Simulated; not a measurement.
# Se: the order of phases at one pressure

Aim: bring Se in several structures (bcc, hcp, beta tin, A7, omega) to one pressure and rank them by enthalpy. The pressure is set by scaling the first phase. The runs shown use LAPW. Companion runs by PAW are cited.

Method: DFT, PBEsol, all-electron LAPW, scalar-relativistic.

## 1. The structure to begin with

The structure is cubic, space group Im-3m (No. 229). Conventional cell: a = 3.006 Å, b = 3.006 Å, c = 3.006 Å, α = 90.00°, β = 90.00°, γ = 90.00°. Around Se (site symmetry m-3m) lie 8 Se at 2.60 Å.

As a file:

```cif
data_structure
_symmetry_space_group_name_H-M 'Im-3m'
_symmetry_Int_Tables_number 229
_cell_length_a 3.0059
_cell_length_b 3.0059
_cell_length_c 3.0059
_cell_angle_alpha 90.000
_cell_angle_beta 90.000
_cell_angle_gamma 90.000
_cell_volume 27.16
loop_
_atom_site_label
_atom_site_type_symbol
_atom_site_symmetry_multiplicity
_atom_site_Wyckoff_symbol
_atom_site_fract_x
_atom_site_fract_y
_atom_site_fract_z
_atom_site_occupancy
Se1 Se 2 a 0.00000 0.00000 0.00000 1
```

The file gives the conventional cell by its symmetry; the runs use the cell typed in the input.

## 2. Bcc relaxed under pressure, LAPW

Input file input.yaml:

```yaml
crystal:
  lattice:
    - [-1.5029419154, 1.5029419154, 1.5029419154]
    - [1.5029419154, -1.5029419154, 1.5029419154]
    - [1.5029419154, 1.5029419154, -1.5029419154]
  atoms:
    - { symbol: Se, position: [0.0, 0.0, 0.0] }
kpoints:
  mp_grid: { grid: [17, 17, 17] }
scf:
  occupations: { method: fermi_dirac, width: 0.05 }
hamiltonian:
  xc: pbesol
  pseudopotentials: { kind: all_electron, lapw: { basis_error: 0.0005 } }
output:
  forces: true
  stress: true
  eigenvalues: true
relax:
  f_tol: 0.005
  max_steps: 12
  cell: { p_target: 65.0, stress_tol: 0.033 }
```

Launch:

```
$ dft run input.yaml --threads 1 --pin off --max-ram 3584MiB --backend cpu --events-out ev --progress --plain --runs-dir out
```

What it wrote (excerpt; [...] marks lines left out):

```text
[...]
LAPW: plane waves up to 8.857 Å⁻¹, error target 5.0e-4 eV per atom; small_component_spin mean_spin; Se in spheres of 1.263 Å, 24 of its electrons in bands, Dirac shells []
[...]
Pseudopotentials: kind: all_electron
Pseudopotential: Se, LAPW, valence charge 24, Koelling and Harmon's equation, gaussian nucleus
Functional definition: PBEsol
[...]
Crystal: 1 atoms, lattice volume = 13.580 Å³
Basis set: ecut = 298.8889540809456 eV, 141 PW (Γ), exchange–correlation at level 2
Bands: 16, of which v1, the nominal top of the filled ones, is band 12 counted from 1 (11 counted from 0)
Symmetry: 48 space group operations
Space group: Im-3m (ITA 229), of the structure as read, at distance tolerance 2.4e-5 Å
k-points: 165 of 4913
[...]
SCF iter   1: F=—  HF=-66079.512842 eV  |F-HF|=—  |Δ(HF+E_count)|=         —  Δρ=1.35e-2  dr2=1.26e-2  ethr=5.26e-5  ⟨swp⟩=3.2  Hψ=18129  notcnv=0
[...]
relax step   1: F+E_penalty+E_count = -66079.51215415 eV  Δ(F+E_penalty+E_count) = +0.000e0 eV  max|allowed force component| = 0.000e0 eV/Å  Δτ_max = 0.0000 Å  P = +65.010 GPa  Ω = 13.580 Å³  (7 SCF iters, accepted)
[...]
relax step   2: F+E_penalty+E_count = -66079.51215415 eV  Δ(F+E_penalty+E_count) = -7.276e-11 eV  max|allowed force component| = 0.000e0 eV/Å  Δτ_max = 0.0000 Å  P = +65.010 GPa  Ω = 13.580 Å³  stress off target by 1.04e-2 GPa  SCF on the basis re-selected at this cell (its energy is not [...]
SCF converged after 2 iterations
Free energy (F): -66079.512154 eV
[...]
E sigma→0 (E₀):  -66079.509867 eV
Entropy (-TS):   -0.004575 eV (-4.575 meV/atom)
Fermi energy:    20.807683 eV
[...]
--- Forces (eV/Å), atoms counted from 1 ---
  atom   1  Se    -0.00000000     0.00000000     0.00000000
[...]
--- Stress (GPa, compression-positive) ---
       65.010430      -0.000000      -0.000000
       -0.000000      65.010430       0.000000
       -0.000000       0.000000      65.010430
  P = ⅓ Tr σ = 65.0104 GPa (650.104 kbar)
--- Band table (eV; the first three rows and the last of 165) ---
  k-point 0: bands = ["-188.2439", "-127.9125", "-127.9125", "-127.9125", "-28.3916", "-28.3916", "-28.3916", "-28.3479", "-28.3479", "0.0514", "26.4696", "26.4696", "26.4696", "34.4642", "34.4642", "34.4642"]
[...]
--- Relaxed structure (1 steps of the walk, 1 accepted, 1 SCFs on fresh bases) ---
  F+E_penalty+E_count = -66079.51215415 eV   max|allowed force component| = 0.000e0 eV/Å   (the final SCF, on the basis selected at the relaxed cell)
  cell:  # Å, volume = 13.5796 Å³
    - [-1.5029419154, 1.5029419154, 1.5029419154]
    - [1.5029419154, -1.5029419154, 1.5029419154]
    - [1.5029419154, 1.5029419154, -1.5029419154]
  atoms:
    - { symbol: Se, position: [0.0, 0.0, 0.0] }
```

Wall time 14 s (1 thread of Arm Neoverse V2, shared host); peak memory 0.33 GiB.

The steps of the relaxation:

```
step  energy from step 1 (eV/cell)  largest force component (eV/Å)  pressure (GPa)  volume (Å³)
   1                        0.0000                          0.0000           65.01        13.58
   2                        0.0000                          0.0000           65.01        13.58
```

Step 1 is the start. Step 2 repeats the geometry before on a plane-wave basis chosen anew for that cell, so the energy can jump there without any move; the table keeps such jumps.

| input's cell | before | after | change |
| --- | --- | --- | --- |
| a (Å) | 2.603 | 2.603 | -0.0 % |
| b (Å) | 2.603 | 2.603 | -0.0 % |
| c (Å) | 2.603 | 2.603 | -0.0 % |
| volume (Å³/atom) | 13.58 | 13.58 | -0.0 % |

Result: pressure 65.01 GPa; no gap.

## 3. Hcp relaxed under pressure, LAPW

Input file input.yaml:

```yaml
crystal:
  lattice:
    - [2.8553533748, 0.0, 0.0]
    - [-1.4276766874, 2.4728085594, 0.0]
    - [0.0, 0.0, 3.8848346217]
  atoms:
    - { symbol: Se, position: [0.3333333333, 0.6666666667, 0.25] }
    - { symbol: Se, position: [0.6666666667, 0.3333333333, 0.75] }
kpoints:
  mp_grid: { grid: [16, 16, 9] }
scf:
  occupations: { method: fermi_dirac, width: 0.05 }
hamiltonian:
  xc: pbesol
  pseudopotentials: { kind: all_electron, lapw: { basis_error: 0.0005 } }
output:
  forces: true
  stress: true
  eigenvalues: true
relax:
  f_tol: 0.005
  max_steps: 12
  cell: { p_target: 65.0, stress_tol: 0.033 }
```

Launch:

```
$ dft run input.yaml --threads 1 --pin off --max-ram 3584MiB --backend cpu --events-out ev --progress --plain --runs-dir out
```

What it wrote (excerpt; [...] marks lines left out):

```text
[...]
LAPW: plane waves up to 9.122 Å⁻¹, error target 5.0e-4 eV per atom; small_component_spin mean_spin; Se in spheres of 1.236 Å, 24 of its electrons in bands, Dirac shells []
[...]
Pseudopotentials: kind: all_electron
Pseudopotential: Se, LAPW, valence charge 24, Koelling and Harmon's equation, gaussian nucleus
Functional definition: PBEsol
[...]
Crystal: 2 atoms, lattice volume = 27.430 Å³
Basis set: ecut = 317.03285388386263 eV, 329 PW (Γ), exchange–correlation at level 2
Bands: 29, of which v1, the nominal top of the filled ones, is band 24 counted from 1 (23 counted from 0)
Symmetry: 24 space group operations
Space group: P63/mmc (ITA 194), of the structure as read, at distance tolerance 3.0e-5 Å
k-points: 150 of 2304
[...]
SCF iter   1: F=—  HF=-132159.043816 eV  |F-HF|=—  |Δ(HF+E_count)|=         —  Δρ=1.02e-2  dr2=1.38e-2  ethr=2.85e-5  ⟨swp⟩=3.1  Hψ=29789  notcnv=0
[...]
Fermi energy:    20.539019 eV
[...]
--- Forces (eV/Å), atoms counted from 1 ---
  atom   1  Se     0.00000000     0.00000000     0.00000000
  atom   2  Se     0.00000000     0.00000000     0.00000000
[...]
--- Stress (GPa, compression-positive) ---
       64.994724      -0.000000       0.000000
       -0.000000      64.994724       0.000000
        0.000000       0.000000      64.996441
  P = ⅓ Tr σ = 64.9953 GPa (649.953 kbar)
--- Band table (eV; the first three rows and the last of 150) ---
[...]
--- Relaxed structure (1 steps of the walk, 1 accepted, 1 SCFs on fresh bases) ---
  F+E_penalty+E_count = -132159.04387535 eV   max|allowed force component| = 1.156e-18 eV/Å   (the final SCF, on the basis selected at the relaxed cell)
  cell:  # Å, volume = 27.4298 Å³
    - [2.8553533748240008, 0.0, 0.0]
    - [-1.4276766874120004, 2.472808559379215, 0.0]
    - [0.0, 0.0, 3.8848346217]
  atoms:
    - { symbol: Se, position: [0.3333333333333333, 0.6666666666666666, 0.25] }
    - { symbol: Se, position: [0.6666666666666666, 0.3333333333333333, 0.7500000000000001] }
```

Wall time 42 s (1 thread of Arm Neoverse V2, shared host); peak memory 0.54 GiB.

Relaxation path:

```
step  energy from step 1 (eV/cell)  largest force component (eV/Å)  pressure (GPa)  volume (Å³)
   1                        0.0000                          0.0000           65.00        27.43
   2                        0.0000                          0.0000           65.00        27.43
```

Step 1 is the start. Step 2 repeats the geometry before on a plane-wave basis chosen anew for that cell, so the energy can jump there without any move; the table keeps such jumps.

| input's cell | before | after | change |
| --- | --- | --- | --- |
| a (Å) | 2.855 | 2.855 | +0.0 % |
| b (Å) | 2.855 | 2.855 | +0.0 % |
| c (Å) | 3.885 | 3.885 | +0.0 % |
| volume (Å³/atom) | 13.71 | 13.71 | +0.0 % |

Read from it: pressure 65.00 GPa; no gap.

## 4. Beta tin relaxed under pressure, LAPW

Input file input.yaml:

```yaml
crystal:
  lattice:
    - [-2.4063205186, 2.4063205186, 1.2500864417]
    - [2.4063205186, -2.4063205186, 1.2500864417]
    - [2.4063205186, 2.4063205186, -1.2500864417]
  atoms:
    - { symbol: Se, position: [-0.375, -0.125, -0.25] }
    - { symbol: Se, position: [0.375, 0.125, 0.25] }
kpoints:
  mp_grid: { grid: [16, 16, 16] }
scf:
  occupations: { method: fermi_dirac, width: 0.05 }
hamiltonian:
  xc: pbesol
  pseudopotentials: { kind: all_electron, lapw: { basis_error: 0.0005 } }
output:
  forces: true
  stress: true
  eigenvalues: true
relax:
  f_tol: 0.005
  max_steps: 12
  cell: { p_target: 65.0, stress_tol: 0.033 }
```

Launch:

```
$ dft run input.yaml --threads 1 --pin off --max-ram 3584MiB --backend cpu --events-out ev --progress --plain --runs-dir out
```

What it wrote:

```text
The last accepted step is kept in <dir> (removed where the run ends without a failure and the disk answers)
LAPW: plane waves up to 9.428 Å⁻¹, error target 5.0e-4 eV per atom; small_component_spin mean_spin; Se in spheres of 1.206 Å, 24 of its electrons in bands, Dirac shells []
Engine: dft
Pseudopotentials: kind: all_electron
Pseudopotential: Se, LAPW, valence charge 24, Koelling and Harmon's equation, gaussian nucleus
Functional definition: PBEsol
  exchange = pbesol_x
  correlation = pbesol_c
Crystal: 2 atoms, lattice volume = 28.954 Å³
Basis set: ecut = 338.6675871343401 eV, 427 PW (Γ), FFT grids on a1+a2, a2, a3, exchange–correlation at level 2
Bands: 29, of which v1, the nominal top of the filled ones, is band 24 counted from 1 (23 counted from 0)
Symmetry: 16 space group operations
Space group: I41/amd (ITA 141), of the structure as read, at distance tolerance 3.1e-5 Å
k-points: 349 of 4096
Non-local potential: Se, projectors of the file, none
Initial density: superposition of atomic densities (chi_scale 0.1, normalization cell)
Initial wavefunctions: plane waves of lowest kinetic energy (no species holds an atomic orbital)
Functional: x = pbesol(κ = 0.804, μ = 0.12345679012345678), c = pbesol(β = 0.046)
iter 1 solved again at ethr=1.18e-4 eV; its pass at ethr=1.00e-1 eV (dr2=5.66e-2 eV) is discarded
SCF iter   1: F=—  HF=-132158.944623 eV  |F-HF|=—  |Δ(HF+E_count)|=         —  Δρ=1.61e-2  dr2=5.71e-2  ethr=1.18e-4  ⟨swp⟩=3.0  Hψ=66672  notcnv=0
preconditioner: auto → Kerker (q_TF=auto, 2.968 Å⁻¹)  [metal: Δε(μ)=0.005 eV  Ē_g=14.502 eV  σ=0.050 eV  W_gap=0.02  n_scr=16 (ndim 8)  ℏωp=23.9 eV  f_vac=0.000  D(μ)=0.92/eV (n_scr^D=4)]
SCF iter   2: F=—  HF=-132158.937729 eV  |F-HF|=—  |Δ(HF+E_count)|=   6.89e-3  Δρ=1.09e-2  dr2=2.90e-2  ethr=1.18e-4  ⟨swp⟩=2.0  Hψ=29728  notcnv=0
iter 3 solved again at ethr=1.84e-6 eV; its pass at ethr=6.04e-5 eV (dr2=8.85e-4 eV) is discarded
SCF iter   3: F=—  HF=-132158.931135 eV  |F-HF|=—  |Δ(HF+E_count)|=   6.59e-3  Δρ=1.62e-3  dr2=8.85e-4  ethr=1.84e-6  ⟨swp⟩=2.0  Hψ=50810  notcnv=0
SCF iter   4: F=—  HF=-132158.931336 eV  |F-HF|=—  |Δ(HF+E_count)|=   2.01e-4  Δρ=6.57e-4  dr2=1.43e-4  ethr=1.84e-6  ⟨swp⟩=2.0  Hψ=29726  notcnv=0
SCF iter   5: F=—  HF=-132158.931061 eV  |F-HF|=—  |Δ(HF+E_count)|=   2.75e-4  Δρ=3.31e-4  dr2=2.42e-5  ethr=2.99e-7  ⟨swp⟩=2.0  Hψ=29727  notcnv=0
SCF iter   6: F=—  HF=-132158.931068 eV  |F-HF|=—  |Δ(HF+E_count)|=   6.29e-6  Δρ=1.07e-4  dr2=2.50e-6  ethr=5.04e-8  ⟨swp⟩=2.0  Hψ=29726  notcnv=0
SCF iter   7: F=-132158.931068 eV  HF=-132158.931068 eV  |F-HF|=1.25e-8  |Δ(HF+E_count)|=   1.90e-7  Δρ=1.25e-5  dr2=2.09e-8  ethr=5.22e-9  ⟨swp⟩=2.0  Hψ=29726  notcnv=0
SCF 1 converged in 7 iterations: F = -132158.931068 eV  dr2 = 2.09e-8
relax step   1: F+E_penalty+E_count = -132158.93106771 eV  Δ(F+E_penalty+E_count) = +0.000e0 eV  max|allowed force component| = 1.735e-18 eV/Å  Δτ_max = 0.0000 Å  P = +65.015 GPa  Ω = 28.954 Å³  (7 SCF iters, accepted)
Initial density: handed on by an earlier stage of this run
Initial wavefunctions: those handed on with the density
iter 1 solved again at ethr=2.18e-11 eV; its pass at ethr=1.00e-1 eV (dr2=1.05e-8 eV) is discarded
SCF iter   1: F=—  HF=-132158.931068 eV  |F-HF|=—  |Δ(HF+E_count)|=         —  Δρ=9.68e-6  dr2=9.82e-9  ethr=2.18e-11  ⟨swp⟩=6.3  Hψ=56809  notcnv=0  reapply=3
preconditioner: auto → Kerker (q_TF=auto, 2.968 Å⁻¹)  [metal: Δε(μ)=0.017 eV  Ē_g=14.484 eV  σ=0.050 eV  W_gap=0.08  n_scr=16 (ndim 8)  ℏωp=23.9 eV  f_vac=0.000  D(μ)=0.92/eV (n_scr^D=4)]
SCF iter   2: F=-132158.931068 eV  HF=-132158.931068 eV  |F-HF|=5.01e-9  |Δ(HF+E_count)|=   9.43e-9  Δρ=6.19e-6  dr2=4.32e-9  ethr=2.05e-11  ⟨swp⟩=2.0  Hψ=29731  notcnv=0
SCF 2 converged in 2 iterations: F = -132158.931068 eV  dr2 = 4.32e-9
relax step   2: F+E_penalty+E_count = -132158.93106771 eV  Δ(F+E_penalty+E_count) = -3.492e-10 eV  max|allowed force component| = 0.000e0 eV/Å  Δτ_max = 0.0000 Å  P = +65.015 GPa  Ω = 28.954 Å³  stress off target by 2.58e-2 GPa  SCF on the basis re-selected at this cell (its energy is not comparable with the rows above)  (2 SCF iters)
basis re-selected at this cell: Δ(F+E_penalty+E_count) = -3.492e-10 eV, ΔP = -0.000 GPa vs the last step (what re-selecting the basis moved, after the strain that the cell walked since its last selection, with what the two solves' SCF thresholds leave and, on support functions, any second-order correction that the steps lacked; it is no measure of the basis error at this ecutwfc). This SCF's stress stands 2.58e-2 GPa from its target on what of the cell is left free (relax.cell.stress_tol is 3.30e-2 GPa) and its largest allowed force component is 0.00e0 eV/Å (relax.f_tol is 5.00e-3 eV/Å): within both
SCF converged after 2 iterations
Free energy (F): -132158.931068 eV
Harris-Foulkes:  -132158.931068 eV  (|F-HF|=5.01e-9)
Internal energy: -132158.923363 eV  (E = F + TS)
E sigma→0 (E₀):  -132158.927216 eV
Entropy (-TS):   -0.007704 eV (-3.852 meV/atom)
Fermi energy:    19.773168 eV
--- Per-component energies (eV) ---
  E_band       = -2773.617214
  E_kinetic    = 135312.730122
  E_xc         = -4707.377475
  E_electrostatic = -262764.276010  (all electrons and nuclei)
  E_smearing   = -0.007704  (= −TS)
  E_closure    = 0.000000  (closes the sum)
  E_atoms      = -132153.933801  (free atoms, spherical and without spin; not in F)
  Σ components = -132158.931068   (vs F -132158.931068, Δ=0.00e0)
  Basis errors (estimates in eV, not in F): energy 1.7e-4 per atom: plane waves 1.6e-4 (8.9e-5 summed), levels above the bands 1.1e-59, relativity 1.1e-8, radial functions 2.9e-6, core shells 1.3e-12; eigenvalues (radial functions only) 2.6e-7; not estimated: angular momenta, meshes, grids; target (lapw.basis_error) 5.0e-4; muffin-tin radii Se 1.206 Å
--- Forces (eV/Å), atoms counted from 1 ---
  atom   1  Se     0.00000000     0.00000000     0.00000000
  atom   2  Se     0.00000000     0.00000000     0.00000000
  max |Σ_I F_I| component: 0.00e0 eV/Å
--- Stress (GPa, compression-positive) ---
       65.025762       0.000000       0.000000
        0.000000      65.025762       0.000000
        0.000000       0.000000      64.992653
  P = ⅓ Tr σ = 65.0147 GPa (650.147 kbar)
--- Band table (eV; the first three rows and the last of 349) ---
  k-point 0: bands = ["-189.6814", "-189.6811", "-129.3528", "-129.3528", "-129.3506", "-129.3505", "-129.3504", "-129.3504", "-29.8733", "-29.8633", "-29.8427", "-29.8321", "-29.7889", "-29.7889", "-29.7862", "-29.7862", "-29.7733", "-29.7391", "-1.0472", "7.7139", "11.8852", "11.8852", "19.8267", "22.2690", "22.2690", "23.9556", "24.2232", "27.9228", "29.2593"]
  k-point 1: bands = ["-189.6814", "-189.6811", "-129.3528", "-129.3528", "-129.3506", "-129.3505", "-129.3504", "-129.3504", "-29.8723", "-29.8633", "-29.8432", "-29.8315", "-29.7893", "-29.7886", "-29.7861", "-29.7860", "-29.7737", "-29.7399", "-1.0006", "7.4714", "11.9355", "12.0530", "20.0410", "21.8212", "22.0324", "24.1035", "24.1987", "28.2489", "29.3959"]
  k-point 2: bands = ["-189.6814", "-189.6811", "-129.3527", "-129.3527", "-129.3507", "-129.3505", "-129.3505", "-129.3504", "-29.8694", "-29.8632", "-29.8445", "-29.8297", "-29.7906", "-29.7877", "-29.7859", "-29.7852", "-29.7750", "-29.7424", "-0.8611", "6.8548", "12.0863", "12.4617", "20.6671", "20.8902", "21.4140", "24.1310", "24.2394", "29.1301", "29.6440"]
  k-point 348: bands = ["-189.6812", "-189.6812", "-129.3530", "-129.3530", "-129.3506", "-129.3506", "-129.3502", "-129.3502", "-29.8645", "-29.8645", "-29.7998", "-29.7998", "-29.7963", "-29.7963", "-29.7886", "-29.7886", "-29.7856", "-29.7856", "3.1831", "3.1831", "8.4259", "8.4259", "22.5973", "22.5973", "25.2761", "25.2761", "32.0062", "32.0062", "34.9649"]
--- Relaxed structure (1 steps of the walk, 1 accepted, 1 SCFs on fresh bases) ---
  F+E_penalty+E_count = -132158.93106771 eV   max|allowed force component| = 0.000e0 eV/Å   (the final SCF, on the basis selected at the relaxed cell)
  cell:  # Å, volume = 28.9539 Å³
    - [-2.4063205186, 2.4063205186, 1.2500864417]
    - [2.4063205186, -2.4063205186, 1.2500864417]
    - [2.4063205186, 2.4063205186, -1.2500864417]
  atoms:
    - { symbol: Se, position: [-0.375, -0.12499999999999996, -0.24999999999999997] }
    - { symbol: Se, position: [0.375, 0.12499999999999996, 0.24999999999999997] }
```

Run time: 1.9 min. Hardware: 1 thread of Arm Neoverse V2, shared host; peak memory 1 GiB.

Step by step:

```
step  energy from step 1 (eV/cell)  largest force component (eV/Å)  pressure (GPa)  volume (Å³)
   1                        0.0000                          0.0000           65.01        28.95
   2                        0.0000                          0.0000           65.01        28.95
```

Step 1 is the start. Step 2 repeats the geometry before on a plane-wave basis chosen anew for that cell, so the energy can jump there without any move; the table keeps such jumps.

| input's cell | before | after | change |
| --- | --- | --- | --- |
| a (Å) | 3.625 | 3.625 | +0.0 % |
| b (Å) | 3.625 | 3.625 | +0.0 % |
| c (Å) | 3.625 | 3.625 | +0.0 % |
| volume (Å³/atom) | 14.48 | 14.48 | +0.0 % |

This run gives: pressure 65.01 GPa; no gap.

(Continued in part 2 of 2.)
